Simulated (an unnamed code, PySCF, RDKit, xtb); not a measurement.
# CuSiH2SF+: from the formula to a structure, part 2 of 2

Only the formula CuSiH2SF+ is given (charge +1, odd number of electrons). Aim: find the structure of lowest free energy at 298.15 K, then its properties.

xtb, the unnamed code and PySCF; isolated molecules.

## (11) c164a at MP2/def2-TZVPP

input.yaml

```yaml
crystal:
  periodic: [false, false, false]
  atoms:
    - symbol: Cu
      position_ang: [-3.668284, 2.327683, -0.327943]
    - symbol: F
      position_ang: [-2.145136, 2.799851, -2.059572]
    - symbol: S
      position_ang: [-2.764299, 0.313628, -0.536971]
    - symbol: Si
      position_ang: [-1.550984, 1.252993, -2.117338]
    - symbol: H
      position_ang: [-1.908926, 0.632648, -3.406644]
    - symbol: H
      position_ang: [-0.141180, 1.247316, -1.684119]
basis:
  gaussian:
    orbitals: def2-TZVPP
total_charge: 1
magnetization:
  spin_polarized: true
  initial_magnetization: 1
correlation:
  method: mp2
  frozen_orbitals: {S: 5, Si: 5, Cu: 5, F: 1, H: 0}
```

Launch:

```
$ dft run input.yaml --threads 2 --pin off --max-ram 4350MiB --events-out events.jsonl --progress --plain --runs-dir runs
```

Output, cut to the lines that bear on the results:

```text
Warning: RAYON_NUM_THREADS=2 ignored (pool sized by the plan → 2); use --threads N
Functional definition: HF
  name "HF"
[...]
1300 factors; integrals over basis functions are off by at most 8.1e-4 eV
[...]
mean field -66012.87343206 eV, -2425.9283534954 hartree, gradient 4.3e-6 eV, S^2 0.763355; 6 other end points of the search recorded, 0 dependent functions left out
16 core orbitals not correlated, not the lowest: weight in the atoms' cores, before any rotation towards them, 1.000 or more for the frozen orbitals, at most 0.000 for the correlated occupied ones
reference -66012.87343206 eV, -2425.9283534954 hartree; 19, 18 occupied and 172, 173 virtual orbitals, 1300 factors
second order -36.55388166 eV of doubles, -0.00000000 eV of singles
Total energy: -66049.42731372 eV, -2427.2716838693 hartree
```

Wall time 43 s (2 threads of Arm Neoverse V1, shared host); peak memory 0.67 GiB.

## (12) c397a at CCSD(T)/def2-SVP

input.yaml

```yaml
crystal:
  periodic: [false, false, false]
  atoms:
    - {symbol: Cu, position_ang: [-1.919029, 0.899079, 0.105558]}
    - {symbol: F, position_ang: [-0.161443, -0.530231, -2.423759]}
    - {symbol: S, position_ang: [-0.922565, 2.400645, -1.522355]}
    - {symbol: Si, position_ang: [-1.486808, 0.314707, -2.099998]}
    - {symbol: H, position_ang: [0.357661, 2.069647, -1.196477]}
    - {symbol: H, position_ang: [-2.470588, 0.293847, -3.204534]}
basis:
  gaussian:
    orbitals: def2-SVP
total_charge: 1
magnetization:
  spin_polarized: true
  initial_magnetization: 1
correlation:
  method: ccsd_t
  frozen_orbitals: {S: 5, Si: 5, Cu: 5, F: 1, H: 0}
scf:
  omitted_lower_state_checks: [cluster_reference]
```

Launch:

```
$ dft run input.yaml --threads 2 --pin off --max-ram 4350MiB --events-out events.jsonl --progress --plain --runs-dir runs
```

Output, cut to the lines that bear on the results:

```text
Warning: RAYON_NUM_THREADS=2 ignored (pool sized by the plan → 2); use --threads N
Functional definition: HF
  name "HF"
[...]
903 factors; integrals over basis functions are off by at most 1.2e-3 eV
[...]
mean field -65995.51458029 eV, -2425.2904274590 hartree, gradient 2.0e-6 eV, S^2 0.765787; 4 other end points of the search recorded, 0 dependent functions left out
16 core orbitals not correlated, not the lowest: weight in the atoms' cores, before any rotation towards them, 1.000 or more for the frozen orbitals, at most 0.000 for the correlated occupied ones
reference -65995.51458029 eV, -2425.2904274590 hartree; 19, 18 occupied and 56, 57 virtual orbitals, 903 factors
second order -21.19824872 eV of doubles, -0.00000000 eV of singles
cycle   1  -19.70790693 eV  change     1.5e0 eV  update   1.8e-1
[...]
cycle  16  -20.85202764 eV  change   -2.4e-5 eV  update   3.0e-5
perturbative correction -0.74277662 eV, -0.0272965372 hartree
Total energy: -66017.10938454 eV, -2426.0840218780 hartree
Checks for a lower state left out: cluster_reference
```

Wall time 32 s (2 threads of Arm Neoverse V1, shared host); peak memory 0.65 GiB.

## (13) Putting it together

Energies in kcal/mol from c164a; G adds the thermal terms to the CCSD(T)/def2-SVP + MP2/def2-TZVPP - MP2/def2-SVP energy.

```tsv
label	SMILES	spin	B3LYP-D3(BJ)/def2-SVP	HF/def2-SVP	MP2/def2-SVP	CCSD(T)/def2-SVP + MP2/def2-TZVPP - MP2/def2-SVP	G	share at equilibrium	T1
c164a	[F][SiH2][S][Cu] ‡	doublet	0.0	0.0	0.0	0.0	0.0	97.6 %	0.025
c397a	[F][SiH]1[SH][Cu]1 ‡	doublet	5.4	23.1	6.9	2.7	2.2	2.3 %	0.027
c727b	F[SiH][SH+][Cu]	doublet	6.8	7.5	3.2	4.9	3.8	0.2 %	0.018
```

‡ marks the bonded skeleton alone, with all bonds drawn single: no Lewis structure was assigned that passes a check against the bond lengths.

Lowest found: c164a, `[F][SiH2][S][Cu]` ‡, a doublet of point group Cs. Bond lengths: Cu1–S3 2.217 Å, F2–Si4 1.658 Å, S3–Si4 2.203 Å, Si4–H5 1.475 Å, Si4–H6 1.475 Å. Angles: Cu1–S3–Si4 84.5°, F2–Si4–S3 100.1°, F2–Si4–H5 109.6°, F2–Si4–H6 109.6°, S3–Si4–H5 108.3°, S3–Si4–H6 108.3°, H5–Si4–H6 119.2°.

```xyz
6

Cu   -3.6683    2.3277   -0.3279
F    -2.1451    2.7999   -2.0596
S    -2.7643    0.3136   -0.5370
Si   -1.5510    1.2530   -2.1173
H    -1.9089    0.6326   -3.4066
H    -0.1412    1.2473   -1.6841
```

‡ marks the bonded skeleton alone, with all bonds drawn single: no Lewis structure was assigned that passes a check against the bond lengths.

## (14) Density, orbitals and dipole (PBE0/def2-TZVPD)

input.yaml

```yaml
crystal:
  periodic: [false, false, false]
  atoms:
    - {symbol: Cu, position_ang: [-3.668284, 2.327683, -0.327943]}
    - {symbol: F, position_ang: [-2.145136, 2.799851, -2.059572]}
    - {symbol: S, position_ang: [-2.764299, 0.313628, -0.536971]}
    - {symbol: Si, position_ang: [-1.550984, 1.252993, -2.117338]}
    - {symbol: H, position_ang: [-1.908926, 0.632648, -3.406644]}
    - {symbol: H, position_ang: [-0.141180, 1.247316, -1.684119]}
basis:
  gaussian: {orbitals: def2-TZVPD}
total_charge: 1
magnetization: {spin_polarized: true, initial_magnetization: 1}
hamiltonian: {xc: pbe0}
output: {forces: true, orbitals: {seedname: orbitals}}
```

Launch:

```
$ dft run input.yaml --threads 2 --pin off --max-ram 4350MiB --events-out events.jsonl --progress --plain --runs-dir runs
```

Output, cut to the lines that bear on the results:

```text
Warning: RAYON_NUM_THREADS=2 ignored (pool sized by the plan → 2); use --threads N
Functional definition: PBE0
  name "PBE0"
[...]
1458 factors; their error is unknown
[...]
mean field -66083.44466846 eV, -2428.5217985982 hartree, gradient 3.7e-5 eV, S^2 0.756364; 2 other end points of the search recorded, 0 dependent functions left out
[...]
reference -66083.44471430 eV, -2428.5218002830 hartree; 35, 34 occupied and 160, 161 virtual orbitals, 1458 factors
Total energy: -66083.44471430 eV, -2428.5218002830 hartree
Atom 0 at    -3.668284     2.327683    -0.327943 Å, force     0.048130    -0.227282     0.031708 eV/Å
Atom 1 at    -2.145136     2.799851    -2.059572 Å, force     0.452923    -0.855669    -0.159469 eV/Å
Atom 2 at    -2.764299     0.313628    -0.536971 Å, force     0.112258     0.286050    -0.217272 eV/Å
Atom 3 at    -1.550984     1.252993    -2.117338 Å, force    -0.573581     0.765021     0.315617 eV/Å
Atom 4 at    -1.908926     0.632648    -3.406644 Å, force     0.016827     0.028700     0.050462 eV/Å
Atom 5 at    -0.141180     1.247316    -1.684119 Å, force    -0.056557     0.003180    -0.021046 eV/Å
Dipole moment:    -0.072039     0.027330     0.064181 e Å
```

It took 22 s on 2 threads of Arm Neoverse V1, shared host; peak memory 0.83 GiB.

## (15) Frequencies after a tight-binding relaxation (GFN2-xTB)

start.xyz

```xyz
6
c164a
Cu    -3.668284     2.327683    -0.327943
F     -2.145136     2.799851    -2.059572
S     -2.764299     0.313628    -0.536971
Si    -1.550984     1.252993    -2.117338
H     -1.908926     0.632648    -3.406644
H     -0.141180     1.247316    -1.684119
```

Launch:

```
$ xtb start.xyz --gfn 2 --ohess tight --chrg 1 --uhf 1
```

Output, cut to the lines that bear on the results:

```text
* xtb version 6.7.1
[...]
          :  # basis functions                  36          :
[...]
          :  # electrons                        29          :
[...]
          :  Hamiltonian                  GFN2-xTB          :
[...]
          :  net charge                          1          :
          :  unpaired electrons                  1          :
[...]
   *** convergence criteria satisfied after 16 iterations ***
[...]
   *** GEOMETRY OPTIMIZATION CONVERGED AFTER 15 ITERATIONS ***
[...]
   *** convergence criteria satisfied after 3 iterations ***
[...]
         ::                     SUMMARY                     ::
         :::::::::::::::::::::::::::::::::::::::::::::::::::::
         :: total energy             -14.230469443053 Eh    ::
         :: gradient norm              0.000102230216 Eh/a0 ::
         :: HOMO-LUMO gap              5.223199290922 eV    ::
         ::.................................................::
         :: SCC energy               -14.272341704463 Eh    ::
         :: -> isotropic ES            0.121890016228 Eh    ::
         :: -> anisotropic ES         -0.004203946319 Eh    ::
         :: -> anisotropic XC         -0.004356957689 Eh    ::
         :: -> dispersion             -0.003726171457 Eh    ::
         :: repulsion energy           0.041872261410 Eh    ::
         :: add. restraining           0.000000000000 Eh    ::
         :: total charge               1.000000000000 e     ::
         :::::::::::::::::::::::::::::::::::::::::::::::::::::
[...]
        15        1.0509           -0.5874475             -15.9853 (HOMO)
        16                         -0.3954985             -10.7621 (LUMO)
[...]
     #   Z          covCN         q      C6AA      α(0)
     1  29          0.861     0.633   141.050    27.157
     2   9          0.705    -0.220    11.450     3.996
     3  16          1.729    -0.124   146.197    20.352
     4  14          3.419     0.588   102.870    19.881
     5   1          0.922     0.061     2.191     2.315
     6   1          0.922     0.061     2.191     2.315
[...]
          | TOTAL ENERGY              -14.230469443055 Eh   |
          | TOTAL ENTHALPY            -14.202771054757 Eh   |
          | TOTAL FREE ENERGY         -14.242818298899 Eh   |
          | GRADIENT NORM               0.000102207455 Eh/α |
[...]
```

## (16) Electronic excitations (TD-PBE0/def2-SVPD)

job.py

```python
from pyscf import gto, dft, tdscf

system = gto.M(
    atom=[
    ('Cu', (-3.668284, 2.327683, -0.327943)),
    ('F', (-2.145136, 2.799851, -2.059572)),
    ('S', (-2.764299, 0.313628, -0.536971)),
    ('Si', (-1.550984, 1.252993, -2.117338)),
    ('H', (-1.908926, 0.632648, -3.406644)),
    ('H', (-0.141180, 1.247316, -1.684119)),
],
    verbose=3,
    spin=1,
    basis='def2-svpd',
    charge=1,
    max_memory=3100,
)

ks = dft.UKS(system, xc='pbe0')
ks = ks.density_fit(auxbasis='def2-universal-jkfit')
ks.grids.level = 2
ks.max_cycle = 100
ks.kernel()
if not ks.converged:
    ks = ks.newton().run(ks.mo_coeff, ks.mo_occ)

e_final = ks.e_tot
print('E = %.10f Eh' % e_final)

td = ks.TDA()
td.nstates = 5
td.kernel()
td.analyze()
roots = td.e * 27.211386
osc = td.oscillator_strength()
print('state   eV      nm      f')
for i, (w, f) in enumerate(zip(roots, osc), 1):
    print('%3d %9.4f %8.1f %9.5f' % (i, w, 1239.842 / w, f))
```

Launch:

```
$ OMP_NUM_THREADS=2 python job.py
```

Output:

```text
WARN: HOMO -0.150378665126554 >= LUMO -0.150378665126556

converged SCF energy = -2427.93567497123  <S^2> = 0.755172  2S+1 = 2.0051653
E = -2427.9356749712 Eh
Excitation energies (eV)
[0.75690334 1.56860167 1.92472308 1.96523959 2.73481867]

** Excitation energies and oscillator strengths **
state   eV      nm      f
  1    0.7569   1638.0   0.00005
  2    1.5686    790.4   0.00001
  3    1.9247    644.2   0.00029
  4    1.9652    630.9   0.00020
  5    2.7348    453.4   0.03537
```

The roots found:

```tsv
excited state	energy (eV)	strength
1	0.757	0.0001
2	1.569	0.0000
3	1.925	0.0003
4	1.965	0.0002
5	2.735	0.0354
```

## (17) One electron fewer at the same geometry (PBE0/def2-TZVPD)

input.yaml: that of step 14 with these lines changed.

```diff
@@ -11,5 +11,3 @@
   gaussian: {orbitals: def2-TZVPD}
-total_charge: 1
-magnetization: {spin_polarized: true, initial_magnetization: 1}
+total_charge: 2
 hamiltonian: {xc: pbe0}
-output: {forces: true, orbitals: {seedname: orbitals}}
```

Launch:

```
$ dft run input.yaml --threads 2 --pin off --max-ram 4350MiB --events-out events.jsonl --progress --plain --runs-dir runs
```

Output:

```text
Warning: RAYON_NUM_THREADS=2 ignored (pool sized by the plan → 2); use --threads N
Functional definition: PBE0
  name "PBE0"
  parameter a = 0.25
  parameter kappa = 0.804
  parameter beta = 0.06672455060314922
  exchange = (1 - a)*pbe_x(kappa = kappa, mu = beta*pi^2/3) + a*exact_x
  correlation = pbe_c(beta = beta)
1458 factors; their error is unknown
mean field evaluation 1: about -66027.4869 eV, gradient 2.0e2 eV
mean field evaluation 2: about -64733.5261 eV, gradient 6.3e2 eV
mean field evaluation 4: about -66048.2535 eV, gradient 1.1e2 eV
mean field evaluation 8: about -66052.5600 eV, gradient 1.1e2 eV
mean field evaluation 16: about -66067.1958 eV, gradient 9.9e-6 eV
mean field -66067.19577474 eV, -2427.9246627681 hartree, gradient 9.9e-6 eV, S^2 0.000000; 2 other end points of the search recorded, 0 dependent functions left out
reference -66067.19582135 eV, -2427.9246644810 hartree; 34, 34 occupied and 161, 161 virtual orbitals, 1458 factors
Total energy: -66067.19582135 eV, -2427.9246644810 hartree
```

Wall time 13 s (2 threads of Arm Neoverse V1, shared host).

Difference from the parent: 16.25 eV. Only this spin of the product was run; a higher spin can lie lower.

## (18) One electron more at the same geometry (PBE0/def2-TZVPD)

input.yaml: that of step 17 with these lines changed.

```diff
@@ -1 +1,4 @@
+basis:
+  gaussian:
+    orbitals: def2-TZVPD
 crystal:
@@ -9,5 +12,6 @@
     - {symbol: H, position_ang: [-0.141180, 1.247316, -1.684119]}
-basis:
-  gaussian: {orbitals: def2-TZVPD}
-total_charge: 2
-hamiltonian: {xc: pbe0}
+total_charge: 0
+hamiltonian:
+  xc: pbe0
+scf:
+  lower_state_search: "off"
```

Launch:

```
$ dft run input.yaml --threads 2 --pin off --max-ram 4350MiB --events-out events.jsonl --progress --plain --runs-dir runs
```

Output, cut to the lines that bear on the results:

```text
Warning: RAYON_NUM_THREADS=2 ignored (pool sized by the plan → 2); use --threads N
Functional definition: PBE0
  name "PBE0"
[...]
1458 factors; their error is unknown
[...]
mean field -66091.74717050 eV, -2428.8269099206 hartree, gradient 2.1e-6 eV, S^2 0.000000; 0 other end points of the search recorded, 0 dependent functions left out
reference -66091.74721610 eV, -2428.8269115963 hartree; 35, 35 occupied and 160, 160 virtual orbitals, 1458 factors
Total energy: -66091.74721610 eV, -2428.8269115963 hartree
Checks for a lower state left out: stability, starts, cluster_reference, orbital_swaps, neighbouring_geometries, increment
```

Run time: 3.9 s. Hardware: 2 threads of Arm Neoverse V1, shared host.

Parent less the species with the added electron: 8.30 eV.

## (19) The quartet at the same geometry (PBE0/def2-TZVPD)

input.yaml: that of step 18 with these lines changed.

```diff
@@ -1,4 +1 @@
-basis:
-  gaussian:
-    orbitals: def2-TZVPD
 crystal:
@@ -12,6 +9,10 @@
     - {symbol: H, position_ang: [-0.141180, 1.247316, -1.684119]}
-total_charge: 0
+basis:
+  gaussian:
+    orbitals: def2-TZVPD
+total_charge: 1
+magnetization:
+  spin_polarized: true
+  initial_magnetization: 3
 hamiltonian:
-  xc: pbe0
-scf:
-  lower_state_search: "off"
+  xc: {name: PBE0}
```

Launch:

```
$ dft run input.yaml --threads 2 --pin off --max-ram 4350MiB --events-out events.jsonl --progress --plain --runs-dir runs
```

Output:

```text
Warning: RAYON_NUM_THREADS=2 ignored (pool sized by the plan → 2); use --threads N
Functional definition: PBE0
  name "PBE0"
  parameter a = 0.25
  parameter kappa = 0.804
  parameter beta = 0.06672455060314922
  exchange = (1 - a)*pbe_x(kappa = kappa, mu = beta*pi^2/3) + a*exact_x
  correlation = pbe_c(beta = beta)
1458 factors; their error is unknown
mean field evaluation 1: about -66056.2781 eV, gradient 1.0e2 eV
mean field evaluation 2: about -64875.0683 eV, gradient 4.0e2 eV
mean field evaluation 4: about -66064.2809 eV, gradient 6.7e1 eV
mean field evaluation 8: about -66079.6311 eV, gradient 9.0e0 eV
mean field evaluation 16: about -66079.9598 eV, gradient 1.3e-1 eV
mean field evaluation 32: about -66080.1151 eV, gradient 8.0e-5 eV
mean field -66080.11505820 eV, -2428.3994376781 hartree, gradient 2.4e-5 eV, S^2 3.758287; 6 other end points of the search recorded, 0 dependent functions left out
reference -66080.11510701 eV, -2428.3994394719 hartree; 36, 33 occupied and 159, 162 virtual orbitals, 1458 factors
Total energy: -66080.11510701 eV, -2428.3994394719 hartree
```

Wall time 47 s (2 threads of Arm Neoverse V1, shared host); peak memory 1.2 GiB.

It lies 3.33 eV above the doublet.

## (20) Summary of results

This closing draws on all 2 parts.

| quantity | value |
| --- | --- |
| lowest structure found | [F][SiH2][S][Cu] ‡, doublet, Cs |
| next finalist | [F][SiH]1[SH][Cu]1 ‡, doublet, 2.2 kcal/mol higher in G |
| share at equilibrium, among the finalists | 97.6 % |
| funnel | 18 starts, 11 minima at GFN2-xTB, 8 screening runs, 2 rescued, 5 relaxed, 3 ranked |
| harmonic wavenumbers, lowest and highest (B3LYP-D3(BJ)/def2-SVP) | 94 and 2331 cm⁻¹ |
| rotational constants, same geometry | 0.1451, 0.08041, 0.0528 cm⁻¹ |
| HOMO energy (highest over α and β) (PBE0/def2-TZVPD) | -13.30 eV |
| LUMO energy (lowest over α and β) (PBE0/def2-TZVPD) | -10.29 eV |
| lowest excitation (TD-PBE0/def2-SVPD) | 0.76 eV (f = 0.000) |
| strongest of the states computed, same level | 2.73 eV (f = 0.035) |
| vertical ionisation energy (to the singlet ion of charge +2) | 16.25 eV |
| vertical recombination energy (electron added) | 8.30 eV |
| vertical quartet less doublet | +3.33 eV |

`[F][SiH2][S][Cu]` ‡ comes out lowest. The margin, 2.2 kcal/mol, is modest. B3LYP-D3(BJ)/def2-SVP, HF/def2-SVP and MP2/def2-SVP already put its bonding pattern lowest among the structures in one piece. The search is not exhaustive (a finite list of starts, one conformer a finalist), so a lower isomer can't be ruled out. Patterns outside the rules of the enumeration were met only by chance.

‡ marks the bonded skeleton alone, with all bonds drawn single: no Lewis structure was assigned that passes a check against the bond lengths.
